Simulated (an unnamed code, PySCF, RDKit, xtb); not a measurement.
# Solving Si2H6SO2, step by step, part 2 of 2

Only the formula Si2H6SO2 is given. Aim: find the structure of lowest free energy at 298.15 K, then its properties.

xtb, the unnamed code and PySCF; isolated molecules. The steps go on from the part before.

## Step 11: c711a at MP2/def2-TZVPP

input.yaml

```yaml
crystal:
  periodic: [false, false, false]
  atoms:
    - {symbol: O, position_ang: [-0.138015, -1.296532, -1.188215]}
    - {symbol: O, position_ang: [1.404395, 0.101795, 0.576119]}
    - {symbol: S, position_ang: [-0.630795, 2.065904, -0.818302]}
    - {symbol: Si, position_ang: [1.350525, -1.195727, -0.475811]}
    - {symbol: Si, position_ang: [1.017124, 1.705294, 0.531458]}
    - {symbol: H, position_ang: [-0.443139, -0.477262, -1.600992]}
    - {symbol: H, position_ang: [2.437367, -0.996636, -1.478771]}
    - {symbol: H, position_ang: [1.546334, -2.437354, 0.307187]}
    - {symbol: H, position_ang: [2.126004, 2.518498, -0.037236]}
    - {symbol: H, position_ang: [0.656951, 2.141194, 1.904622]}
    - {symbol: H, position_ang: [-1.555510, 1.493153, -0.015137]}
basis:
  gaussian:
    orbitals: def2-TZVPP
total_charge: 0
correlation:
  method: mp2
  frozen_orbitals: {S: 5, O: 1, Si: 5, H: 0}
```

Run with:

```console
$ dft run input.yaml --threads 2 --pin off --max-ram 4350MiB --events-out events.jsonl --progress --plain --runs-dir runs
```

Output, shortened:

```text
Warning: RAYON_NUM_THREADS=2 ignored (pool sized by the plan → 2); use --threads N
Functional definition: HF
  name "HF"
[...]
1585 factors; integrals over basis functions are off by at most 1.1e-3 eV
[...]
mean field -30719.15387729 eV, -1128.9080828002 hartree, gradient 9.4e-6 eV, S^2 0.000000; 0 other end points of the search recorded, 0 dependent functions left out
17 core orbitals not correlated: weight in the atoms' cores, before any rotation towards them, 1.000 or more for the frozen orbitals, at most 0.000 for the correlated occupied ones
reference -30719.15387729 eV, -1128.9080828002 hartree; 16, 16 occupied and 239, 239 virtual orbitals, 1585 factors
second order -24.48388137 eV of doubles, -0.00000000 eV of singles
Total energy: -30743.63775866 eV, -1129.8078488446 hartree
```

Run time: 11 s. Hardware: 2 threads of Intel Xeon Platinum 8375C at 2.90GHz (Ice Lake), shared host; peak memory 0.72 GiB.

## Step 12: c258a at CCSD(T)/def2-SVP

input.yaml

```yaml
crystal:
  periodic: [false, false, false]
  atoms:
    - {symbol: O, position_ang: [-2.778309, 0.257322, 1.301913]}
    - {symbol: O, position_ang: [-1.387609, -1.936257, 0.503359]}
    - {symbol: S, position_ang: [0.171333, 0.622208, 0.225452]}
    - {symbol: Si, position_ang: [-1.312261, -0.496929, 1.294552]}
    - {symbol: Si, position_ang: [-0.588006, -3.228060, -0.167148]}
    - {symbol: H, position_ang: [-3.130919, 0.521751, 0.446022]}
    - {symbol: H, position_ang: [-0.972622, -0.679154, 2.723335]}
    - {symbol: H, position_ang: [0.084504, 1.695731, 1.041789]}
    - {symbol: H, position_ang: [0.004330, -4.076675, 0.908602]}
    - {symbol: H, position_ang: [-1.571141, -4.027340, -0.949922]}
    - {symbol: H, position_ang: [0.499760, -2.745024, -1.068541]}
basis:
  gaussian:
    orbitals: def2-SVP
correlation:
  method: ccsd_t
  frozen_orbitals: {S: 5, O: 1, Si: 5, H: 0}
```

Run with:

```console
$ dft run input.yaml --threads 2 --pin off --max-ram 4350MiB --events-out events.jsonl --progress --plain --runs-dir runs
```

Output, shortened:

```text
Warning: RAYON_NUM_THREADS=2 ignored (pool sized by the plan → 2); use --threads N
[... 2 set-up lines as earlier in the session ...]
[...]
1056 factors; integrals over basis functions are off by at most 1.1e-3 eV
[...]
mean field -30704.14491812 eV, -1128.3565137240 hartree, gradient 2.5e-6 eV, S^2 0.000000; 0 other end points of the search recorded, 0 dependent functions left out
17 core orbitals not correlated: weight in the atoms' cores, before any rotation towards them, 1.000 or more for the frozen orbitals, at most 0.000 for the correlated occupied ones
reference -30704.14491812 eV, -1128.3565137240 hartree; 16, 16 occupied and 79, 79 virtual orbitals, 1056 factors
second order -18.85197985 eV of doubles, -0.00000000 eV of singles
cycle   1  -19.67558261 eV  change   -8.2e-1 eV  update   1.0e-1
[...]
cycle   8  -20.32449326 eV  change    3.8e-5 eV  update   3.8e-5
perturbative correction -0.46662494 eV, -0.0171481502 hartree
Total energy: -30724.93603632 eV, -1129.1205732251 hartree
```

Run time: 12 s. Hardware: 2 threads of Intel Xeon Platinum 8375C at 2.90GHz (Ice Lake), shared host; peak memory 0.5 GiB.

## Step 13: Free energies and the winner

Energies in kcal/mol from c258a; G adds the thermal terms to the CCSD(T)/def2-SVP + MP2/def2-TZVPP - MP2/def2-SVP energy. The columns left of the relaxed level are at the tight-binding geometries.

| label | SMILES | spin | GFN2-xTB | HF/STO-3G | r2SCAN-D4/def2-SVP | PBE0-D3(BJ)/def2-SVP | HF/def2-SVP | MP2/def2-SVP | CCSD(T)/def2-SVP + MP2/def2-TZVPP - MP2/def2-SVP | G | share at equilibrium | T1 |
| --- | --- | --- | --- | --- | --- | --- | --- | --- | --- | --- | --- | --- |
| c258a | O[Si@H](S)O[SiH3] | singlet | 0.0 | 0.0 | 0.0 | 0.0 | 0.0 | 0.0 | 0.0 | 0.0 | 87.5 % | 0.012 |
| c258b | O[Si@H](S)O[SiH3] | singlet | -0.2 | 1.5 | 0.9 | 0.0 | 1.0 | 0.0 | 0.2 | 1.3 | 10.3 % | 0.012 |
| c711a | O[SiH2]O[SiH2]S | singlet | -3.2 | 3.2 | 0.6 | -1.2 | 0.7 | -0.9 | -0.2 | 2.2 | 2.2 % | 0.012 |
| c616a | O[SiH](O)S[SiH3] | singlet | 19.7 | 1.9 | 7.2 | 6.2 | 13.7 | 9.7 | 10.4 | 13.2 | < 0.1 % | 0.012 |

Lowest found: c258a, `O[Si@H](S)O[SiH3]`, a singlet of point group C1. Bond lengths: O1–Si4 1.649 Å, O2–Si4 1.644 Å, S3–Si4 2.144 Å, O2–Si5 1.661 Å, O1–H6 0.963 Å, Si4–H7 1.480 Å, S3–H8 1.351 Å, Si5–H9 1.493 Å, Si5–H10 1.489 Å, Si5–H11 1.493 Å. Some angles: O1–Si4–O2 111.2°, O1–Si4–S3 112.3°, O2–Si4–S3 104.4°, Si4–O2–Si5 148.6°, O1–Si4–H7 104.8°, O2–Si4–H7 111.6°, S3–Si4–H7 112.8°, Si4–O1–H6 116.6°, Si4–S3–H8 94.0°, O2–Si5–H9 110.0°.

```xyz
11

O    -2.7783    0.2573    1.3019
O    -1.3876   -1.9363    0.5034
S     0.1713    0.6222    0.2255
Si   -1.3123   -0.4969    1.2946
Si   -0.5880   -3.2281   -0.1671
H    -3.1309    0.5218    0.4460
H    -0.9726   -0.6792    2.7233
H     0.0845    1.6957    1.0418
H     0.0043   -4.0767    0.9086
H    -1.5711   -4.0273   -0.9499
H     0.4998   -2.7450   -1.0685
```

## Step 14: Density, orbitals and dipole (PBE0/def2-SVPD)

input.yaml, as its differences from that of step 12:

```diff
@@ -15,6 +15,4 @@
 basis:
-  gaussian:
-    orbitals: def2-SVP
-correlation:
-  method: ccsd_t
-  frozen_orbitals: {S: 5, O: 1, Si: 5, H: 0}
+  gaussian: {orbitals: def2-SVPD}
+hamiltonian: {xc: pbe0}
+output: {forces: true, orbitals: {seedname: orbitals}}
```

Run with:

```console
$ dft run input.yaml --threads 2 --pin off --max-ram 4350MiB --events-out events.jsonl --progress --plain --runs-dir runs
```

Output, shortened:

```text
Warning: RAYON_NUM_THREADS=2 ignored (pool sized by the plan → 2); use --threads N
[... 2 set-up lines as earlier in the session ...]
[...]
1519 factors; their error is unknown
[...]
mean field -30760.79767998 eV, -1130.4384643219 hartree, gradient 2.8e-5 eV, S^2 0.000000; 0 other end points of the search recorded, 0 dependent functions left out
[...]
reference -30760.79772897 eV, -1130.4384661220 hartree; 33, 33 occupied and 136, 136 virtual orbitals, 1519 factors
[...]
Atom 6 at    -0.972622    -0.679154     2.723335 Å, force     0.002129     0.004387     0.001488 eV/Å
Atom 7 at     0.084504     1.695731     1.041789 Å, force     0.001737     0.035032     0.006981 eV/Å
Atom 8 at     0.004330    -4.076675     0.908602 Å, force    -0.020458     0.033450     0.005939 eV/Å
Atom 9 at    -1.571141    -4.027340    -0.949922 Å, force    -0.020670     0.030150     0.014922 eV/Å
Atom 10 at     0.499760    -2.745024    -1.068541 Å, force    -0.021558     0.019284     0.017211 eV/Å
Dipole moment:    -0.021073     0.023052    -0.089203 e Å
```

It took 9.6 s on 2 threads of Intel Xeon Platinum 8375C at 2.90GHz (Ice Lake), shared host; peak memory 0.5 GiB.

## Step 15: Frequencies after a tight-binding relaxation (GFN2-xTB)

start.xyz

```xyz
11
c258a
O     -2.778309     0.257322     1.301913
O     -1.387609    -1.936257     0.503359
S      0.171333     0.622208     0.225452
Si    -1.312261    -0.496929     1.294552
Si    -0.588006    -3.228060    -0.167148
H     -3.130919     0.521751     0.446022
H     -0.972622    -0.679154     2.723335
H      0.084504     1.695731     1.041789
H      0.004330    -4.076675     0.908602
H     -1.571141    -4.027340    -0.949922
H      0.499760    -2.745024    -1.068541
```

Run with:

```console
$ xtb start.xyz --gfn 2 --ohess tight
```

Output, shortened:

```text
[...]
         ::                     SUMMARY                     ::
         :::::::::::::::::::::::::::::::::::::::::::::::::::::
         :: total energy             -18.083967330099 Eh    ::
         :: gradient norm              0.000296843286 Eh/a0 ::
         :: HOMO-LUMO gap              4.925731283269 eV    ::
         ::.................................................::
         :: SCC energy               -18.202440149454 Eh    ::
         :: -> isotropic ES            0.082056445475 Eh    ::
         :: -> anisotropic ES         -0.002332436455 Eh    ::
         :: -> anisotropic XC         -0.000381578116 Eh    ::
         :: -> dispersion             -0.008031036393 Eh    ::
         :: repulsion energy           0.118472819355 Eh    ::
         :: add. restraining           0.000000000000 Eh    ::
         :: total charge               0.000000000000 e     ::
         :::::::::::::::::::::::::::::::::::::::::::::::::::::
[...]
          | TOTAL ENERGY              -18.083967330104 Eh   |
          | TOTAL ENTHALPY            -18.014021934862 Eh   |
          | TOTAL FREE ENERGY         -18.059501698498 Eh   |
          | GRADIENT NORM               0.000296858143 Eh/α |
[...]
```

## Step 16: Electronic excitations (TD-B3LYP/def2-SVPD)

An in-house driver calls PySCF's response routines at TD-B3LYP/def2-SVPD; it has no typed input.

Output:

```text
coarse grid: 10768 points
cycle   1  E = -1130.7098633263  dE =  4.150e-01  |g| = 1.013e+00  |ddm| = 4.152e+00
cycle   2  E = -1130.2442413815  dE =  4.656e-01  |g| = 1.833e+00  |ddm| = 3.060e+00
cycle   3  E = -1130.8994748962  dE = -6.552e-01  |g| = 1.281e-01  |ddm| = 2.015e+00
cycle   4  E = -1130.9029109551  dE = -3.436e-03  |g| = 6.896e-02  |ddm| = 3.223e-01
cycle   5  E = -1130.9040700627  dE = -1.159e-03  |g| = 1.966e-02  |ddm| = 1.113e-01
cycle   6  E = -1130.9041400318  dE = -6.997e-05  |g| = 5.499e-03  |ddm| = 2.365e-02
cycle   7  E = -1130.9041470708  dE = -7.039e-06  |g| = 9.389e-04  |ddm| = 9.418e-03
final grid: 90248 points
cycle   8  E = -1131.0457029885  dE = -1.247e-05  |g| = 1.550e-03  |ddm| = 4.527e-02
cycle   9  E = -1131.0457025544  dE =  4.341e-07  |g| = 2.258e-03  |ddm| = 4.861e-03
cycle  10  E = -1131.0457035225  dE = -9.681e-07  |g| = 2.871e-04  |ddm| = 2.404e-03
cycle  11  E = -1131.0457035418  dE = -1.922e-08  |g| = 7.317e-05  |ddm| = 5.611e-04
cycle  12  E = -1131.0457035430  dE = -1.265e-09  |g| = 3.842e-05  |ddm| = 1.665e-04
cycle  13  E = -1131.0457035433  dE = -2.869e-10  |g| = 9.667e-06  |ddm| = 4.702e-05
converged SCF energy = -1131.0457035433

Static polarisability (au): isotropic 80.720, principal 72.812 80.519 88.830

Singlet excitations
state   eV       nm        f      main configurations
  1   5.9595    208.0   0.01523   H->L 0.87, H->L+2 0.08
  2   6.6317    187.0   0.05684   H->L+1 0.57, H->L+3 0.28, H->L+2 0.11
  3   6.6842    185.5   0.00110   H->L+2 0.37, H->L+1 0.32, H->L+4 0.10
  4   6.9698    177.9   0.01838   H->L+3 0.52, H->L+2 0.33
  5   7.0757    175.2   0.00043   H-1->L 0.89
  6   7.3436    168.8   0.00670   H->L+4 0.84
  7   7.4590    166.2   0.00479   H-2->L 0.89
  8   7.5910    163.3   0.01607   H-1->L+1 0.47, H-3->L 0.44

Triplet excitations (Tamm-Dancoff, eV): 5.6070 6.3034 6.5601
```

The roots found:

```csv
excited state,energy (eV),strength
1,5.960,0.0152
2,6.632,0.0568
3,6.684,0.0011
4,6.970,0.0184
5,7.076,0.0004
6,7.344,0.0067
7,7.459,0.0048
8,7.591,0.0161
```

## Step 17: NMR shieldings (GIAO PBE0/pcSseg-1)

An in-house driver calls PySCF's response routines at GIAO PBE0/pcSseg-1; it has no typed input.

Output:

```text
coarse grid: 10768 points
cycle   1  E = -1130.5686685278  dE =  4.094e-01  |g| = 9.763e-01  |ddm| = 3.044e+00
cycle   2  E = -1130.3032298570  dE =  2.654e-01  |g| = 1.539e+00  |ddm| = 1.750e+00
cycle   3  E = -1130.7352097398  dE = -4.320e-01  |g| = 1.111e-01  |ddm| = 1.214e+00
cycle   4  E = -1130.7375786943  dE = -2.369e-03  |g| = 5.325e-02  |ddm| = 1.575e-01
cycle   5  E = -1130.7381087418  dE = -5.300e-04  |g| = 1.531e-02  |ddm| = 4.996e-02
cycle   6  E = -1130.7381485824  dE = -3.984e-05  |g| = 4.483e-03  |ddm| = 1.396e-02
cycle   7  E = -1130.7381522607  dE = -3.678e-06  |g| = 6.320e-04  |ddm| = 4.409e-03
final grid: 90248 points
cycle   8  E = -1130.7881420481  dE = -1.250e-05  |g| = 8.088e-03  |ddm| = 1.551e-02
cycle   9  E = -1130.7881297964  dE =  1.225e-05  |g| = 1.167e-02  |ddm| = 1.248e-02
cycle  10  E = -1130.7881525238  dE = -2.273e-05  |g| = 9.524e-04  |ddm| = 7.494e-03
cycle  11  E = -1130.7881527041  dE = -1.804e-07  |g| = 1.677e-04  |ddm| = 1.022e-03
cycle  12  E = -1130.7881527087  dE = -4.532e-09  |g| = 7.975e-05  |ddm| = 1.683e-04
cycle  13  E = -1130.7881527098  dE = -1.089e-09  |g| = 1.694e-05  |ddm| = 6.546e-05
cycle  14  E = -1130.7881527098  dE = -6.503e-11  |g| = 3.331e-06  |ddm| = 2.007e-05
converged SCF energy = -1130.7881527098

GIAO shielding tensors (ppm)
atom      isotropic    diamagn.    paramagn.     s11        s22        s33       span
  0 O      244.289     388.363    -144.075    204.358    242.505    286.003     81.645
  1 O      280.848     401.072    -120.224    242.433    284.708    315.402     72.969
  2 S      675.223    1061.370    -386.146    596.897    632.328    796.446    199.549
  3 Si     376.940     879.094    -502.153    349.312    384.421    397.088     47.776
  4 Si     390.723     878.040    -487.317    349.788    357.382    464.999    115.211
  5 H       29.063      31.777      -2.714     22.520     24.501     40.169     17.649
  6 H       26.132      28.373      -2.240     22.855     23.417     32.126      9.271
  7 H       30.661      31.366      -0.705     23.584     26.842     41.559     17.975
  8 H       26.231      27.517      -1.285     22.979     24.450     31.266      8.287
  9 H       26.327      27.199      -0.872     22.976     24.488     31.518      8.542
 10 H       26.233      30.005      -3.772     22.446     25.726     30.527      8.081
```

Isotropic shieldings, averaged over atoms that the bond graph makes equivalent (absolute, not shifts):

```csv
atoms,shielding (ppm)
O1,244.3
O2,280.8
S3,675.2
Si4,376.9
Si5,390.7
H6,29.06
H7,26.13
H8,30.66
"H9, H10, H11",26.26
```

## Step 18: The cation at the same geometry (PBE0/def2-SVPD)

input.yaml, as its differences from that of step 14:

```diff
@@ -16,3 +16,4 @@
   gaussian: {orbitals: def2-SVPD}
+total_charge: 1
+magnetization: {spin_polarized: true, initial_magnetization: 1}
 hamiltonian: {xc: pbe0}
-output: {forces: true, orbitals: {seedname: orbitals}}
```

Run with:

```console
$ dft run input.yaml --threads 2 --pin off --max-ram 4350MiB --events-out events.jsonl --progress --plain --runs-dir runs
```

Output, shortened:

```text
Warning: RAYON_NUM_THREADS=2 ignored (pool sized by the plan → 2); use --threads N
[... 2 set-up lines as earlier in the session ...]
[...]
1519 factors; their error is unknown
[...]
mean field -30750.83192359 eV, -1130.0722295295 hartree, gradient 4.5e-6 eV, S^2 0.754967; 8 other end points of the search recorded, 0 dependent functions left out
reference -30750.83197723 eV, -1130.0722315008 hartree; 33, 32 occupied and 136, 137 virtual orbitals, 1519 factors
Total energy: -30750.83197723 eV, -1130.0722315008 hartree
```

Wall time 59 s (2 threads of Intel Xeon Platinum 8375C at 2.90GHz (Ice Lake), shared host); peak memory 0.97 GiB.

Difference from the parent: 9.97 eV.

## Step 19: The anion at the same geometry (PBE0/def2-SVPD)

input.yaml, as its differences from that of step 18:

```diff
@@ -15,5 +15,11 @@
 basis:
-  gaussian: {orbitals: def2-SVPD}
-total_charge: 1
-magnetization: {spin_polarized: true, initial_magnetization: 1}
-hamiltonian: {xc: pbe0}
+  gaussian:
+    orbitals: def2-SVPD
+hamiltonian:
+  xc: pbe0
+total_charge: -1
+scf:
+  lower_state_search: off
+magnetization:
+  spin_polarized: true
+  initial_magnetization: 1
```

Run with:

```console
$ dft run input.yaml --threads 2 --pin off --max-ram 4350MiB --events-out events.jsonl --progress --plain --runs-dir runs
```

Output, shortened:

```text
Warning: RAYON_NUM_THREADS=2 ignored (pool sized by the plan → 2); use --threads N
[... 2 set-up lines as earlier in the session ...]
[...]
1519 factors; their error is unknown
[...]
mean field -30759.80389287 eV, -1130.4019433189 hartree, gradient 4.7e-6 eV, S^2 0.751168; 0 other end points of the search recorded, 0 dependent functions left out
reference -30759.80393663 eV, -1130.4019449272 hartree; 34, 33 occupied and 135, 136 virtual orbitals, 1519 factors
Total energy: -30759.80393663 eV, -1130.4019449272 hartree
Checks for a lower state left out: stability, starts, cluster_reference, orbital_swaps, neighbouring_geometries, increment
```

Run time: 8.7 s. Hardware: 2 threads of Intel Xeon Platinum 8375C at 2.90GHz (Ice Lake), shared host; peak memory 0.59 GiB.

Parent less the species with the added electron: -0.99 eV. The extra electron isn't bound at this geometry, so the number measures the basis, not the molecule.

## Step 20: The triplet at the same geometry (PBE0/def2-SVPD)

input.yaml, as its differences from that of step 19:

```diff
@@ -17,9 +17,6 @@
     orbitals: def2-SVPD
+magnetization:
+  spin_polarized: true
+  initial_magnetization: 2
 hamiltonian:
   xc: pbe0
-total_charge: -1
-scf:
-  lower_state_search: off
-magnetization:
-  spin_polarized: true
-  initial_magnetization: 1
```

Run with:

```console
$ dft run input.yaml --threads 2 --pin off --max-ram 4350MiB --events-out events.jsonl --progress --plain --runs-dir runs
```

Output, shortened:

```text
Warning: RAYON_NUM_THREADS=2 ignored (pool sized by the plan → 2); use --threads N
[... 2 set-up lines as earlier in the session ...]
[...]
1519 factors; their error is unknown
[...]
mean field -30754.99978297 eV, -1130.2253955364 hartree, gradient 3.5e-5 eV, S^2 2.005767; 4 other end points of the search recorded, 0 dependent functions left out
reference -30754.99983465 eV, -1130.2253974356 hartree; 34, 32 occupied and 135, 137 virtual orbitals, 1519 factors
Total energy: -30754.99983465 eV, -1130.2253974356 hartree
```

Wall time 19 s (2 threads of Intel Xeon Platinum 8375C at 2.90GHz (Ice Lake), shared host); peak memory 0.68 GiB.

It lies 5.80 eV above the singlet.

## Step 21: Summary of results

What follows sums up all 2 parts.

```
                                                       quantity                                                                                  value
                                         lowest structure found                                                         O[Si@H](S)O[SiH3], singlet, C1
                                                  next finalist                                   O[Si@H](S)O[SiH3], singlet, 1.3 kcal/mol higher in G
                      share at equilibrium, among the finalists                                                                                 87.5 %
                                                         funnel  122 starts, 118 minima at GFN2-xTB, 12 screening runs, 3 rescued, 6 relaxed, 4 ranked
harmonic wavenumbers, lowest and highest (PBE0-D3(BJ)/def2-SVP)                                                                       24 and 3921 cm⁻¹
                            rotational constants, same geometry                                                          0.1123, 0.05061, 0.03729 cm⁻¹
                                 dipole moment (PBE0/def2-SVPD)                                                                                 0.45 D
                                   HOMO energy (PBE0/def2-SVPD)                                                                               -7.73 eV
                                   LUMO energy (PBE0/def2-SVPD)                                                                               -0.26 eV
                                 HOMO–LUMO gap (PBE0/def2-SVPD)                                                                                7.48 eV
                         lowest excitation (TD-B3LYP/def2-SVPD)                                                                    5.96 eV (f = 0.015)
                   strongest of the states computed, same level                                                                    6.63 eV (f = 0.057)
            lowest triplet excitation, same level, Tamm-Dancoff                                                                                5.61 eV
                                     vertical ionisation energy                                                                                9.97 eV
                                     vertical electron affinity                                     -0.99 eV (unbound: the value depends on the basis)
                                  vertical triplet less singlet                                                                               +5.80 eV
```

**Reading.** The search ends on `O[Si@H](S)O[SiH3]`. The next finalist is drawn with the same bonds. At 1.3 kcal/mol the two aren't resolved. The thermal terms turn the order: in electronic energy alone `O[SiH2]O[SiH2]S` is lowest. With modes this soft, harmonic terms can't settle so small a difference. HF/STO-3G, r2SCAN-D4/def2-SVP and HF/def2-SVP already put its bonding pattern lowest among the structures in one piece; GFN2-xTB favours the singlet O[SiH2]O[SiH2]S (c711b, not a finalist); PBE0-D3(BJ)/def2-SVP and MP2/def2-SVP favour the singlet O[SiH2]O[SiH2]S. 2 minima inside the window were never screened. The search is not exhaustive (a finite list of starts, one conformer a finalist), so a lower isomer can't be ruled out. Patterns outside the rules of the enumeration were met only by chance. The lowest isomer need not be the one that is made and kept in a bottle, which depends on barriers.
